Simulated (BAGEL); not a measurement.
# C2H6Cd (dimethylcadmium), step by step

Aim: a single-point energy (HF/x2c-SVPall), then the energy (NEVPT2(2,2)/x2c-SVPall) of C2H6Cd (dimethylcadmium). 

Program for the calculation: BAGEL 1.2.2.

## Step 1: Starting point

C2H6Cd: 9 atoms, total charge 0, spin state singlet. SMILES: `[CH3][Cd][CH3]`. The C1–H5 distance was set to 1.747 Å, away from the relaxed value. At this shape a bond of the SMILES string is far longer than usual.

Bond lengths: C1–Cd2 2.113 Å, Cd2–C3 2.113 Å, C1–H4 1.092 Å, C1–H6 1.092 Å, C3–H7 1.092 Å, C3–H8 1.092 Å, C3–H9 1.092 Å. Angles: C1–Cd2–C3 180.0°, Cd2–C1–H4 110.6°, Cd2–C1–H6 110.6°, Cd2–C3–H7 110.6°, Cd2–C3–H8 110.6°, Cd2–C3–H9 110.6°, H4–C1–H6 108.3°, H7–C3–H8 108.3°, H7–C3–H9 108.3°, H8–C3–H9 108.3°. A long bond or contact: C1–H5 1.747 Å.

## Step 2: The energy at HF/x2c-SVPall (DKH2, density fitting with AutoAux) (run 1)

The input, job.json:

```json
{ "bagel" : [

{
  "title" : "molecule",
  "basis" : "x2c-svpall.json",
  "df_basis" : "x2c-svpall-autoaux.json",
  "angstrom" : "true",
  "dkh" : "true",
  "geometry" : [
    { "atom" : "C", "xyz" : [   -1.446413,    1.169896,   -0.678075 ] },
    { "atom" : "Cd", "xyz" : [   -0.373113,   -0.228704,    0.487525 ] },
    { "atom" : "C", "xyz" : [    0.700187,   -1.627304,    1.653125 ] },
    { "atom" : "H", "xyz" : [   -2.334013,    0.706796,   -1.114075 ] },
    { "atom" : "H", "xyz" : [   -0.451400,    1.779800,   -1.978200 ] },
    { "atom" : "H", "xyz" : [   -1.766713,    2.015596,   -0.065975 ] },
    { "atom" : "H", "xyz" : [    0.225787,   -2.609904,    1.608525 ] },
    { "atom" : "H", "xyz" : [    1.725187,   -1.724804,    1.289625 ] },
    { "atom" : "H", "xyz" : [    0.735587,   -1.310904,    2.697725 ] }
  ]
},
{ "title" : "hf" },
{ "title" : "print", "file" : "orbitals.molden", "orbitals" : "true" }

]}
```

The basis set x2c-SVPall is read from a file made from the Basis Set Exchange's data (not shown).

The run is started by

```bash
$ BAGEL_NUM_THREADS=1 BAGEL job.json > job.out
```

The program printed:

```text
* using 1 threads per process

  ===============================================================
  ===============================================================

  *** Geometry ***

  { "atom" : "C", "xyz" : [     -2.733324,      2.210783,     -1.281376 ] },
  { "atom" : "Cd", "xyz" : [     -0.705081,     -0.432188,      0.921289 ] },
  { "atom" : "C", "xyz" : [      1.323162,     -3.075159,      3.123954 ] },
  { "atom" : "H", "xyz" : [     -4.410645,      1.335651,     -2.105297 ] },
  { "atom" : "H", "xyz" : [     -0.853022,      3.363335,     -3.738256 ] },
  { "atom" : "H", "xyz" : [     -3.338604,      3.808924,     -0.124675 ] },
  { "atom" : "H", "xyz" : [      0.426676,     -4.932004,      3.039672 ] },
  { "atom" : "H", "xyz" : [      3.260131,     -3.259407,      2.437038 ] },
  { "atom" : "H", "xyz" : [      1.390058,     -2.477250,      5.097961 ] },

  Number of auxiliary basis functions:      819

  Since a DF basis is specified, we compute 2- and 3-index integrals:
    o Being stored without compression. Storage requirement is 0.085 GB

  Number of basis functions:      114
  Number of electrons      :       66

    * METHOD: MOLECULE                             0.78

  *** RHF ***

  === Nuclear Repulsion ===
   226.6505007290

      * DIIS with orbital gradients will be used.

  === RHF iteration (x2c-svpall.json) ===
      0      -5668.35389417          0.01313387           0.29
      1      -5668.48089822          0.00685385           0.28
      2      -5668.51719620          0.00105127           0.28
      3      -5668.51906089          0.00036630           0.28
      4      -5668.51921158          0.00010135           0.28
      5      -5668.51923549          0.00002989           0.28
      6      -5668.51923808          0.00001022           0.28
      7      -5668.51923831          0.00000398           0.28
      8      -5668.51923833          0.00000137           0.28
      9      -5668.51923834          0.00000059           0.28
     10      -5668.51923834          0.00000022           0.28
     11      -5668.51923834          0.00000008           0.28
     12      -5668.51923834          0.00000003           0.29
     13      -5668.51923834          0.00000002           0.28
     14      -5668.51923834          0.00000001           0.28
    * SCF iteration converged.

    * Permanent dipole moment:
           (    0.192808,     0.226539,    -0.387217) a.u.

    * METHOD: HF                                   5.24

    * METHOD: PRINT                                0.03

  ===============================================================
```

Wall time 6.3 s (1 thread of Arm Neoverse V1, shared host); peak memory 0.27 GiB.

## Step 3: A single-point energy at NEVPT2(2,2)/x2c-SVPall (DKH2, density fitting with AutoAux) (run 2)

The input, input.json:

```json
{ "bagel": [

{
  "title": "molecule",
  "basis": "x2c-svpall.json",
  "df_basis": "x2c-svpall-autoaux.json",
  "angstrom": true,
  "dkh": true,
  "geometry": [
    { "atom": "C", "xyz": [   -1.446413,    1.169896,   -0.678075 ] },
    { "atom": "Cd", "xyz": [   -0.373113,   -0.228704,    0.487525 ] },
    { "atom": "C", "xyz": [    0.700187,   -1.627304,    1.653125 ] },
    { "atom": "H", "xyz": [   -2.334013,    0.706796,   -1.114075 ] },
    { "atom": "H", "xyz": [   -0.451400,    1.779800,   -1.978200 ] },
    { "atom": "H", "xyz": [   -1.766713,    2.015596,   -0.065975 ] },
    { "atom": "H", "xyz": [    0.225787,   -2.609904,    1.608525 ] },
    { "atom": "H", "xyz": [    1.725187,   -1.724804,    1.289625 ] },
    { "atom": "H", "xyz": [    0.735587,   -1.310904,    2.697725 ] }
  ]
},
{
  "title": "hf"
},
{
  "title": "casscf",
  "nstate": 1,
  "nact": 2,
  "nclosed": 32,
  "active": [32, 38],
  "maxiter": 200,
  "natocc": true
},
{
  "title": "nevpt2",
  "nstate": 1,
  "nact": 2,
  "nclosed": 32,
  "active": [32, 38],
  "maxiter": 200,
  "natocc": true,
  "ncore": 16
},
{
  "title": "print",
  "file": "orbitals.molden",
  "orbitals": true
}

]}
```

The basis set x2c-SVPall is read from a file made from the Basis Set Exchange's data (not shown).

The run is started by

```bash
$ BAGEL_NUM_THREADS=1 BAGEL input.json > input.out
```

The program printed:

```text
* using 1 threads per process

  ===============================================================
  ===============================================================

  *** Geometry ***

  { "atom" : "C", "xyz" : [     -2.733324,      2.210783,     -1.281376 ] },
  { "atom" : "Cd", "xyz" : [     -0.705081,     -0.432188,      0.921289 ] },
  { "atom" : "C", "xyz" : [      1.323162,     -3.075159,      3.123954 ] },
[... 5 lines of this table left out ...]
  { "atom" : "H", "xyz" : [      1.390058,     -2.477250,      5.097961 ] },

  Number of auxiliary basis functions:      819

  Since a DF basis is specified, we compute 2- and 3-index integrals:
    o Being stored without compression. Storage requirement is 0.085 GB

  Number of basis functions:      114
  Number of electrons      :       66

    * METHOD: MOLECULE                             0.79

  *** RHF ***

[... 11 lines left out ...]
    * SCF iteration converged.
[... 1 line left out ...]
    * Permanent dipole moment:
[... 27 lines left out ...]
    * Second-order optimization converged. *

     guess   0:   closed 1.                   open ..

  === FCI iteration ===

      0  0     -5668.51720176     8.06e-02      0.00
      1  0     -5668.55636922     3.49e-03      0.00
      2  0 *   -5668.55646775     2.62e-16      0.00

     * ci vector, state   0, <S^2> = 0.0000
       2.     0.9715414367
       .2    -0.2368696618

    * METHOD: CASSCF                              16.65

    * freezing 16 orbitals

  === DF-NEVPT2 calculation ===

    * 3-index integral transformation done
    * assembly done

      NEVPT2 correlation energy:   -0.8899995894      0.51

          (+0)     -0.7348090801
          (+0)'    -0.1178179016
          (+1)     -0.0067216196
          (+1)'    -0.0001177314
          (+2)     -0.0004038843
          (-1)     -0.0254531961
          (-1)'    -0.0000831667
          (-2)     -0.0045930096

      NEVPT2 total energy:       -5669.4464673408

    * METHOD: NEVPT2                               0.99

    * METHOD: PRINT                                0.03

  ===============================================================
```

It took 24 s on 1 thread of Arm Neoverse V1, shared host; peak memory 0.29 GiB.

## Step 4: What came out

```
                                   quantity           value
         run 1, HF/x2c-SVPall: total energy  -5668.51924 Eh
        run 1, HF/x2c-SVPall: dipole moment          1.24 D
          run 1, HF/x2c-SVPall: HOMO energy        -9.49 eV
          run 1, HF/x2c-SVPall: LUMO energy         1.58 eV
        run 1, HF/x2c-SVPall: HOMO–LUMO gap        11.06 eV
run 2, NEVPT2(2,2)/x2c-SVPall: total energy  -5669.44647 Eh
```
